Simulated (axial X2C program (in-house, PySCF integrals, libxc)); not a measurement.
# GaB: properties at the nuclei

Wanted for GaB: properties at the nuclei, at the two-component level.

The runs use an in-house X2C program for linear molecules on PySCF integrals; two-component X2C with atomic mean-field terms, Ga dyall-cv3z, B dyall-v3z.

All values are calculated.

### Step 1. Set-up

Contents of task.json:

```json
{"zs": [31, 5], "q": 0, "bas": ["dyall-cv3z", "dyall-v3z"], "r0": 2.09, "levels": ["PBE0", "HF", "LDA", "PBE", "TPSSh"], "nst": 3}
```

Keys: zs atomic numbers; q charge; bas basis sets; r0 starting distance in Å; levels methods (HF also brings MP2); nst determinants followed.

On the command line:

```sh
$ python soeom.py task.json out
```

Nuclei are Gaussian, cores are contracted, and the Gaunt term is on.

### Step 2. Expectation values, lowest determinant

R = 2.027 Å. State: Ω = 1 (excess of +ω over −ω: ω = -1/2, ω = 3/2).

Output of the PBE0 run:

```text
two-component X2C + atomic mean field  PBE0
basis functions 150  fitting functions 890  grid points 5078
iter        total energy     max residual
   1      -1967.726947339     5.75e-06
   2      -1967.726947343     5.71e-06
   3      -1967.726947345     4.82e-06
converged
one-electron -2819.86001726  Coulomb 892.04839232  exact exchange -19.54298134  xc functional -60.19215097  nuclear repulsion 40.46495693  atomic mean-field constant -0.64514701
```

The highest occupied spinor is 65% B p, 30% Ga p, 4% Ga d.

| level | Eeff magnitude (GV/cm) | Ws magnitude Ga (kHz) | A∥/gI Ga (MHz) | qzz Ga (a.u.) | A∥/gI B (MHz) | qzz B (a.u.) | μ (D) |
| --- | --- | --- | --- | --- | --- | --- | --- |
| PBE0 | 0.94 | 0.379 | -213 | -0.36 | 13.4 | 0.28 | -1.78 |
| HF | 2.57 | 1.09 | -130 | -1.88 | 151 | 0.21 | -2.14 |
| LDA | 0.502 | 0.192 | -218 | -0.13 | 0.527 | 0.27 | -1.63 |
| PBE | 0.428 | 0.16 | -187 | -0.14 | -9.22 | 0.26 | -1.76 |
| TPSSh | 0.874 | 0.351 | -195 | -0.34 | 20.9 | 0.28 | -1.73 |

Eeff is the effective electric field on the electron dipole moment in this Ω state and Ws the scalar–pseudoscalar constant (defined with the proton number Z and per Ω); A∥ is the parallel hyperfine constant, which follows by multiplying with the nuclear g factor gI = μI/(I μN); qzz is the electric field gradient, eQq0 = 234.96 MHz × Q/barn × qzz; μ is positive if B is the positive end. The operators were transformed with the bare-nucleus X2C matrices.

### Step 3. Expectation values, a higher determinant

R = 2.027 Å. State: Ω = 2 (excess of +ω over −ω: ω = 1/2, ω = 3/2), 0.22 eV above the lowest in the PBE0 search for states (made at or near this distance, with looser thresholds).

Output of the PBE0 run:

```text
two-component X2C + atomic mean field  PBE0
basis functions 150  fitting functions 890  grid points 5078
iter        total energy     max residual
   1      -1967.718703907     1.24e-05
   2      -1967.718703915     7.32e-06
   3      -1967.718703918     4.95e-06
   4      -1967.718703921     3.30e-06
   5      -1967.718703922     1.67e-06
converged
one-electron -2820.19953311  Coulomb 892.42117569  exact exchange -19.55327132  xc functional -60.20688510  nuclear repulsion 40.46495693  atomic mean-field constant -0.64514701
```

The highest occupied spinor is 46% B p, 33% Ga p, 15% Ga s.

| level | Eeff magnitude (GV/cm) | Ws magnitude Ga (kHz) | A∥/gI Ga (MHz) | qzz Ga (a.u.) | A∥/gI B (MHz) | qzz B (a.u.) | μ (D) |
| --- | --- | --- | --- | --- | --- | --- | --- |
| PBE0 | 0.438 | 0.108 | 21.4 | -3.10 | 36.8 | -0.33 | -0.96 |
| HF | 3.35 | 0.727 | 63 | -3.14 | 77.6 | -0.28 | -0.62 |
| LDA | 0.52 | 0.124 | 79.8 | -3.03 | 42.7 | -0.35 | -1.02 |
| PBE | 0.494 | 0.119 | 55.4 | -2.96 | 36.7 | -0.35 | -1.03 |
| TPSSh | 0.46 | 0.112 | 38.6 | -3.05 | 41.3 | -0.35 | -0.88 |

### Step 4. Expectation values, a higher determinant

R = 2.027 Å. State: Ω = 1 (excess of +ω over −ω: 2 × ω = 1/2), 0.37 eV above the lowest in the PBE0 search for states (made at or near this distance, with looser thresholds).

Output of the PBE0 run:

```text
two-component X2C + atomic mean field  PBE0
basis functions 150  fitting functions 890  grid points 5078
iter        total energy     max residual
   1      -1967.713221796     1.38e-05
   2      -1967.713221804     1.22e-05
   3      -1967.713221806     4.25e-06
converged
one-electron -2820.14570807  Coulomb 892.36449614  exact exchange -19.55047961  xc functional -60.20134018  nuclear repulsion 40.46495693  atomic mean-field constant -0.64514701
```

The highest occupied spinor is 48% B p, 32% Ga p, 14% Ga s.

| level | Eeff magnitude (GV/cm) | Ws magnitude Ga (kHz) | A∥/gI Ga (MHz) | qzz Ga (a.u.) | A∥/gI B (MHz) | qzz B (a.u.) | μ (D) |
| --- | --- | --- | --- | --- | --- | --- | --- |
| PBE0 | 0.615 | 0.266 | 171 | -2.93 | 88.7 | -0.35 | -1.07 |
| HF | 0.298 | 0.133 | -2.88 | -3.17 | 91.2 | -0.35 | -0.68 |
| LDA | 0.681 | 0.292 | 322 | -2.86 | 93.7 | -0.37 | -1.05 |
| PBE | 0.646 | 0.279 | 247 | -2.84 | 91.5 | -0.36 | -1.10 |
| TPSSh | 0.676 | 0.293 | 181 | -2.88 | 93.5 | -0.36 | -1.04 |

### Step 5. Results

| quantity | value |
| --- | --- |
| lowest determinant | Ω = 1 (excess of +ω over −ω: ω = -1/2, ω = 3/2) |
| Eeff magnitude (GV/cm), PBE0 | 0.94 |
| Ws magnitude Ga (kHz), PBE0 | 0.379 |
| A∥/gI Ga (MHz), PBE0 | -213 |
| qzz Ga (a.u.), PBE0 | -0.36 |
| higher determinant | Ω = 2 (excess of +ω over −ω: ω = 1/2, ω = 3/2) |
| Eeff magnitude (GV/cm), PBE0, higher determinant | 0.438 |
| Ws magnitude Ga (kHz), PBE0, higher determinant | 0.108 |
| A∥/gI Ga (MHz), PBE0, higher determinant | 21.4 |
| qzz Ga (a.u.), PBE0, higher determinant | -3.10 |
| higher determinant | Ω = 1 (excess of +ω over −ω: 2 × ω = 1/2) |
| Eeff magnitude (GV/cm), PBE0, higher determinant | 0.615 |
| Ws magnitude Ga (kHz), PBE0, higher determinant | 0.266 |
| A∥/gI Ga (MHz), PBE0, higher determinant | 171 |
| qzz Ga (a.u.), PBE0, higher determinant | -2.93 |

**Reading.** In the first state, the effective field runs from 0.428 to 2.57 GV/cm over the mean-field levels, so the levels don't agree on it. The expectation values come from single determinants, which for open shells can mix terms of unlike spin or miss the lowest Ω, so a determinant need not be a state. Eeff is the effective electric field on the electron dipole moment in this Ω state and Ws the scalar–pseudoscalar constant (defined with the proton number Z and per Ω); A∥ is the parallel hyperfine constant, which follows by multiplying with the nuclear g factor gI = μI/(I μN); qzz is the electric field gradient, eQq0 = 234.96 MHz × Q/barn × qzz; μ is positive if B is the positive end. The operators were transformed with the bare-nucleus X2C matrices.

Run times: 3 timed runs behind this (inputs of 2 atoms) took 2 to 2.8 s of wall time each, on one thread of Intel Xeon at 2.3 GHz. The hosts were shared with other jobs, which can slow a run.
